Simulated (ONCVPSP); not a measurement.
# Pseudopotential generation for chlorine: ONCV, PBE

Task: generate the file, and judge it by its errors in other configurations, its logarithmic derivatives, its ghosts and its cutoff.

The numbers are computed with ONCVPSP 4.0.1 (PBE, scalar-relativistic, spin-unpolarised reference atom).

## 1. The atom and the settings

The settings as typed:

```
element                 : chlorine (Cl, Z = 17)
type                    : optimised norm-conserving Vanderbilt (ONCV)
frozen core             : [Ne]
valence charge          : 7
reference configuration : 3s1 3p6
partial waves           : 3s: rc 1.10 bohr, ncon 4, nbas 8, qcut 5.1 1/bohr, 2 projectors, debl 2.9 Ha; 3p: rc 1.50 bohr, ncon 4, nbas 8, qcut 4.8 1/bohr, 2 projectors, debl 0.4 Ha; d scattering state at 0.03 Ha: rc 1.65 bohr, ncon 3, nbas 8, qcut 5.2 1/bohr, 2 projectors, debl 2.7 Ha
local potential         : polynomial inside 1.05 bohr (lpopt 5, dvloc0 0 Ha)
core correction         : Teter function, fcfact 3, rcfact 1.75
```

The outer shells as boxes (Hund's rule for the drawing; the calculation is spin-unpolarised):

```
[Ne] core
3s [↑ ]
3p [↑↓][↑↓][↑↓]
```

An earlier all-electron run gives the scale for the radii.

All-electron outer shells of the reference configuration (PBE, scalar-relativistic, ld1.x):

```
shell  level (eV)  outermost node (bohr)  outermost maximum (bohr)
   2s     -254.06                   0.12                      0.36
   2p     -192.98                      –                      0.30
   3s      -21.35                   0.55                      1.27
   3p       -9.14                   0.53                      1.43
```

## 2. The generation run

Cl.dat

```
# ATOM AND REFERENCE CONFIGURATION
# atsym  z   nc   nv     iexc    psfile
  Cl 17.00    3    2        4      upf
#
#   n    l    f
    1    0    2.00
    2    0    2.00
    2    1    6.00
    3    0    1.00
    3    1    6.00
#
# PSEUDOPOTENTIAL AND OPTIMIZATION
# lmax
    2
#
#   l,   rc,      ep,       ncon, nbas, qcut
    0    1.10    0.00    4    8    5.10
    1    1.50    0.00    4    8    4.80
    2    1.65    0.03    3    8    5.20
#
# LOCAL POTENTIAL
# lloc, lpopt,  rc(5),   dvloc0
    4    5    1.05    0.00
#
# VANDERBILT-KLEINMAN-BYLANDER PROJECTORs
# l, nproj, debl
    0    2    2.90
    1    2    0.40
    2    2    2.70
#
# MODEL CORE CHARGE
# icmod, fcfact, rcfact
    3    3.00    1.75
#
# LOG DERIVATIVE ANALYSIS
# epsh1, epsh2, depsh
   -2.00    5.00    0.02
#
# OUTPUT GRID
# rlmax, drl
    6.00    0.01
#
# TEST CONFIGURATIONS
# ncnf
    4
# nvcnf
#   n    l    f
    2
    3    0    2.00
    3    1    5.00
#
    2
    3    0    2.00
    3    1    4.00
#
    2
    3    0    2.00
    3    1    3.00
#
    2
    3    0    1.00
    3    1    5.00
#
```

Run with:

```console
$ oncvpsp.x < Cl.dat > Cl.out
```

What the program wrote to Cl.out (without the consistency checks and plot data):

```text
ONCVPSP  (Optimized Norm-Conservinng Vanderbilt PSeudopotential)
scalar-relativistic version 4.0.1

#   n    l    f        energy (Ha)
    1    0    2.00    -1.0115939E+02
    2    0    2.00    -9.3365921E+00
    2    1    6.00    -7.0917689E+00
    3    0    1.00    -7.8450552E-01
    3    1    6.00    -3.3585091E-01

Reference configufation results
  iterations    23
  all-electron total energy (Ha)   -4.60986679D+02

Begin loop to  construct optimized pseudo wave functions
and semi-local pseudopoentials for all angular momenta

   Wellstate for l =  0  n =  5
     eigenvalue =   2.1155
     asymptotic potential =   2.6155
     half-point radius =  3.4129

Calculating optimized projector #   1

 for l=   0

    Fraction of norm inside rc  0.233810
    Optimizing pswf for qcut=   5.12 a_B^-1,  ecut=  13.08 Ha
    Residual kinetic energy error=  3.23D-03 Ha

    Energy error per electron        Cutoff
         Ha          eV             Ha
         0.01000     0.27211       10.78
         0.00100     0.02721       22.29
         0.00010     0.00272       81.75
         0.00001     0.00027      146.58

Calculating optimized projector #   2

 for l=   0

    Fraction of norm inside rc  0.063414
    Optimizing pswf for qcut=   5.12 a_B^-1,  ecut=  13.08 Ha
    Residual kinetic energy error=  1.05D-02 Ha

    Energy error per electron        Cutoff
         Ha          eV             Ha
         0.01000     0.27211       13.91
         0.00100     0.02721      149.03
         0.00010     0.00272      192.87
         0.00001     0.00027      245.01

   Wellstate for l =  1  n =  4
     eigenvalue =   0.0641
     asymptotic potential =   0.5641
     half-point radius = 16.1756

Calculating optimized projector #   1

 for l=   1

    Fraction of norm inside rc  0.396852
    Optimizing pswf for qcut=   4.80 a_B^-1,  ecut=  11.53 Ha
    Residual kinetic energy error=  3.37D-04 Ha

    Energy error per electron        Cutoff
         Ha          eV             Ha
         0.01000     0.27211        5.31
         0.00100     0.02721        7.51
         0.00010     0.00272       40.96
         0.00001     0.00027       85.52

Calculating optimized projector #   2

 for l=   1

    Fraction of norm inside rc  0.026581
    Optimizing pswf for qcut=   4.80 a_B^-1,  ecut=  11.53 Ha
    Residual kinetic energy error=  2.50D-05 Ha

    Energy error per electron        Cutoff
         Ha          eV             Ha
         0.01000     0.27211        3.07
         0.00100     0.02721        5.37
         0.00010     0.00272        7.49
         0.00001     0.00027       23.81

   Wellstate for l =  2  n =  3
     eigenvalue =   0.0300
     asymptotic potential =   0.5300
     half-point radius = 60.1475

   Wellstate for l =  2  n =  5
     eigenvalue =   2.7300
     asymptotic potential =   3.2300
     half-point radius =  3.5144

Calculating optimized projector #   1

 for l=   2

    Fraction of norm inside rc  0.000229
    Optimizing pswf for qcut=   5.20 a_B^-1,  ecut=  13.53 Ha
    Residual kinetic energy error=  2.26D-06 Ha

    Energy error per electron        Cutoff
         Ha          eV             Ha
         0.01000     0.27211        0.01
         0.00100     0.02721        0.33
         0.00010     0.00272        5.05
         0.00001     0.00027       10.43

Calculating optimized projector #   2

 for l=   2

    Fraction of norm inside rc  0.139282
    Optimizing pswf for qcut=   5.20 a_B^-1,  ecut=  13.53 Ha
    Residual kinetic energy error=  5.56D-02 Ha

    Energy error per electron        Cutoff
         Ha          eV             Ha
         0.01000     0.27211       18.17
         0.00100     0.02721       74.92
         0.00010     0.00272      121.29
         0.00001     0.00027      197.04

Construct Vanderbilt / Kleinmman-Bylander projectors

B matrix Hermiticity error, ll=   0
   1   2   -1.7244E-04

  Orthonormal projector coefficients  3.2033E+01  4.5056E+00

B matrix Hermiticity error, ll=   1
   1   2    8.2135E-06

  Orthonormal projector coefficients  7.8159E+00  2.0681E+00

B matrix Hermiticity error, ll=   2
   1   2   -2.3117E-06

  Orthonormal projector coefficients -6.5343E+00 -2.1688E+00

Model core correction analysis
  based on d2Exc/dn_idn_j

d2excae - all-electron derivatives

   -3.624453D-02   -2.993989D-02
   -2.994075D-02   -2.740346D-02

d2excps - pseudofunction derivatives with no core correction

   -3.812316D-02   -3.143393D-02
   -3.143527D-02   -2.844114D-02

rms 2nd derivative error    1.505969E-03

rmatch, rhocmatch    0.8296    2.9564

Teter function model core charge with specified parameters

d2excps - pseudofunction derivatives with core correction

   -3.215897D-02   -2.733308D-02
   -2.733360D-02   -2.566078D-02

rms 2nd derivative error    2.886235E-03

Pseudoatom total energy  -14.621844

Diagnostic tests using Vanderbilt-Kleinman-Bylander pseudopotentials
  1 or more projectors used as specified by nproj input data

   l    rcore       rmatch      e in        delta e   norm test  slope test

   0   1.1055163   1.1390821  -0.7845055  -0.0000025   1.0000498   1.0000229
   0   1.1055163   1.1390821   2.1154945   0.0000403   1.0003064   1.0003064

   1   1.5088989   1.5547123  -0.3358509  -0.0000023   1.0000375   1.0000675
   1   1.5088989   1.5547123   0.0641491   0.0000022   1.0001025   1.0001025

   2   1.6505544   1.7006688   0.0300000  -0.0004472   0.9999358   0.9999358
   2   1.6505544   1.7006688   2.7300000  -0.0002235   1.0004600   1.0004600

 Testing for bound ghosts
   n   l    E NL Schr. Eq   E Basis Diag.   E Cutoff

   1   0       -0.784508       -0.754374    212.63

   2   1       -0.335853       -0.325395    132.31

 Testing for highly-localized positive-energy ghosts
       l    <radius>/rc     E Basis Diag.   E Cutoff

       0        0.674360        6.696366    212.63  WARNING - GHOST(+)

Test configuration 0

   n   l     f        eae           eps        diff
   1   0  2.0000 -101.15939060
   2   0  2.0000   -9.33659213
   2   1  6.0000   -7.09176892
   3   0  1.0000   -0.78450552   -0.78450800   -2.49D-06
   3   1  6.0000   -0.33585091   -0.33585316   -2.25D-06

    Total energies and differences
      AE_ref= -4.60986679D+02  AE_tst= -4.60986679D+02  dif=  0.00D+00
      PS_ref= -1.46218444D+01  PS_tst= -1.46218444D+01  dif= -7.11D-14
      PSP excitation error=  7.11D-14

Test configuration 1

   n   l     f        eae           eps        diff
   1   0  2.0000 -101.10868280
   2   0  2.0000   -9.28644538
   2   1  6.0000   -7.04225176
   3   0  2.0000   -0.76041725   -0.76029943    1.18D-04
   3   1  5.0000   -0.31586689   -0.31581874    4.82D-05

    Total energies and differences
      AE_ref= -4.60986679D+02  AE_tst= -4.61433302D+02  dif= -4.47D-01
      PS_ref= -1.46218444D+01  PS_tst= -1.50684450D+01  dif= -4.47D-01
      PSP excitation error= -2.30D-05

Test configuration 2

   n   l     f        eae           eps        diff
   1   0  2.0000 -101.58997250
   2   0  2.0000   -9.75782389
   2   1  6.0000   -7.51474620
   3   0  2.0000   -1.17943899   -1.17927464    1.64D-04
   3   1  4.0000   -0.71388463   -0.71369813    1.87D-04

    Total energies and differences
      AE_ref= -4.60986679D+02  AE_tst= -4.60923400D+02  dif=  6.33D-02
      PS_ref= -1.46218444D+01  PS_tst= -1.45586142D+01  dif=  6.32D-02
      PSP excitation error=  4.92D-05

Test configuration 3

   n   l     f        eae           eps        diff
   1   0  2.0000 -102.16287788
   2   0  2.0000  -10.31132582
   2   1  6.0000   -8.07035097
   3   0  2.0000   -1.65066312   -1.65065755    5.58D-06
   3   1  3.0000   -1.16439521   -1.16417106    2.24D-04

    Total energies and differences
      AE_ref= -4.60986679D+02  AE_tst= -4.59988241D+02  dif=  9.98D-01
      PS_ref= -1.46218444D+01  PS_tst= -1.36236101D+01  dif=  9.98D-01
      PSP excitation error=  2.04D-04

Test configuration 4

   n   l     f        eae           eps        diff
   1   0  2.0000 -101.63839345
   2   0  2.0000   -9.80616435
   2   1  6.0000   -7.56236577
   3   0  1.0000   -1.20296095   -1.20301262   -5.17D-05
   3   1  5.0000   -0.73443182   -0.73438705    4.48D-05

    Total energies and differences
      AE_ref= -4.60986679D+02  AE_tst= -4.60456348D+02  dif=  5.30D-01
      PS_ref= -1.46218444D+01  PS_tst= -1.40914934D+01  dif=  5.30D-01
      PSP excitation error= -1.99D-05
```

It took 3.2 s on 1 thread of Intel Xeon Platinum 8488C, shared host.

Partial waves on a coarse radial grid (AE all-electron, PS pseudo):

```
r (bohr)    3p AE   3p PS
   0.082  -0.1528  0.0075
   0.165  -0.3171  0.0297
   0.248  -0.3649  0.0652
   0.330  -0.3138  0.1115
   0.413  -0.2009  0.1684
   0.495  -0.0607  0.2327
   0.578   0.0882  0.3035
   0.660   0.2289  0.3758
   0.742   0.3557  0.4471
   0.825   0.4666  0.5156
   0.908   0.5593  0.5791
   0.990   0.6332  0.6360
   1.072   0.6904  0.6860
   1.155   0.7326  0.7276
   1.238   0.7609  0.7580
   1.320   0.7770  0.7760
   1.402   0.7831  0.7830
   1.485   0.7810  0.7810
   1.568   0.7720  0.7720
   1.650   0.7577  0.7577
   1.733   0.7390  0.7390
   1.815   0.7173  0.7173
   1.898   0.6930  0.6930
   1.980   0.6674  0.6673
   2.062   0.6406  0.6406
   2.145   0.6130  0.6129
```

Densities times 4π (e/bohr³); a dash where the program caps the true core:

```
r (bohr)  pseudo valence  true core  model core
   0.082          0.1428          –        8.78
   0.248          0.5534          –       8.086
   0.413           1.227          –       6.853
   0.578           2.019          –       5.331
   0.742            2.68      6.336       3.797
   0.908           3.038      1.493       2.443
   1.072           3.065     0.3576       1.421
   1.238           2.765    0.08442      0.7269
   1.402           2.262    0.02044      0.3253
   1.568           1.729   0.004891      0.1202
   1.733           1.277   0.001188      0.0348
   1.898          0.9218  0.0002919    0.006728
   2.062          0.6579   7.29e-05   0.0004982
```

## 3. Transferability, from the output's test configurations

Excitation and ionisation energies from 3s1 3p6, with the error of the potential.

| valence configuration | charge | ΔE all-electron (eV) | error AE − PS (meV) |
| --- | --- | --- | --- |
| 3s2 3p5 | 0 | -12.153 | -0.6 |
| 3s2 3p4 | +1 | 1.722 | +1.3 |
| 3s2 3p3 | +2 | 27.169 | +5.6 |
| 3s1 3p5 | +1 | 14.431 | -0.5 |

## 4. Logarithmic derivatives

Taken from the files of the generation run. The phase is arctan(r·R′/R) of the radial function R, unwrapped, with energies in Ha. A pole is an energy at which the radial function vanishes at the test radius. The pseudo phase is shifted by a multiple of π to meet the all-electron one at the reference energy. Levels narrower than the energy grid can be missing from the poles. The last column is the largest difference on the grid between −0.5 and +0.5 Ha.

| channel | radius (bohr) | reference (Ha) | poles AE | poles PS | window around the reference with phases within 0.05 rad (Ha) | largest difference near zero (rad) |
| --- | --- | --- | --- | --- | --- | --- |
| s | 1.12 | -0.78 | none | none | the whole range | 0.000 |
| p | 1.53 | -0.34 | 2.05 | 2.04 | below 4.6 | 0.000 |
| d | 1.67 | 0.03 | 1.98 | 1.98 | the whole range | 0.001 |

Phases (rad) along the scan:

```
E (Ha)    d AE    d PS    p AE    p PS
 -1.98   1.156   1.155   0.826   0.826
 -1.62   1.097   1.096   0.614   0.613
 -1.26   1.011   1.011   0.267   0.267
 -0.90   0.876   0.875  -0.222  -0.222
 -0.54   0.639   0.638  -0.687  -0.687
 -0.18   0.195   0.194  -0.999  -0.999
  0.18  -0.450  -0.451  -1.191  -1.191
  0.54  -0.949  -0.950  -1.315  -1.315
  0.90  -1.224  -1.224  -1.402  -1.402
  1.26  -1.382  -1.383  -1.467  -1.467
  1.62  -1.489  -1.489  -1.519  -1.519
  1.98  -1.571  -1.571  -1.563  -1.563
  2.34  -1.643  -1.643  -1.603  -1.604
  2.70  -1.718  -1.718  -1.641  -1.643
  3.06  -1.808  -1.808  -1.679  -1.683
  3.42  -1.935  -1.936  -1.721  -1.727
  3.78  -2.159  -2.161  -1.769  -1.780
  4.14  -2.636  -2.644  -1.828  -1.848
  4.50  -3.458  -3.470  -1.907  -1.946
  4.86  -4.021  -4.027  -2.022  -2.105
```

## 5. Plane-wave cutoff and ghosts

From the same output: the cutoffs (Ha) at which the residual kinetic energy of the hardest occupied pseudo-wave falls to 1 and 0.1 mHa per electron are 22 Ha and 82 Ha.

The program's own ghost test: no bound ghost flagged; GHOST(+) flagged for s at 182.2 eV.

Cutoff (Ha) at which the first wave of each channel reaches a given error (Ha per electron):

```
  error      s     p     d
1.0e-02   10.8   5.3   0.0
3.2e-03   13.2   6.4   0.1
1.0e-03   22.3   7.5   0.3
3.2e-04   43.4  12.0   2.2
1.0e-04   81.7  41.0   5.0
3.2e-05  130.3  75.8   7.9
1.0e-05  146.6  85.5  10.4
```

## 6. Summary of results

| quantity | value |
| --- | --- |
| cutoffs for 1 and 0.1 mHa per electron, occupied waves | 22 Ha and 82 Ha |
| bound ghosts | none found |
| GHOST(+) flags | s at 182 eV |
| largest test error (AE − PS) | +5.6 meV, for 3s2 3p3 |
| largest phase difference near zero energy, channels read | 0.001 rad |
| rms error of d²Exc/dn², without and with the model core | 1.51 and 2.89 mHa |

In words: The worst unpolarised test, 3s2 3p3, is off by 5.6 meV on 27.2 eV; by total energies transferability rates as good. The potential is of middling hardness: the looser tolerance needs 22 Ha. The tighter tolerance needs 82 Ha, and converged work needs a cutoff nearer that. At the looser tolerance the 3s wave is the slowest; 3p needs 8 Ha. No bound ghost shows below the valence levels. Near zero energy the phases of the channels with partial waves agree within 0.001 rad. The program also flags highly localised states, GHOST(+) (s). All of this concerns the isolated atom, not yet a solid.
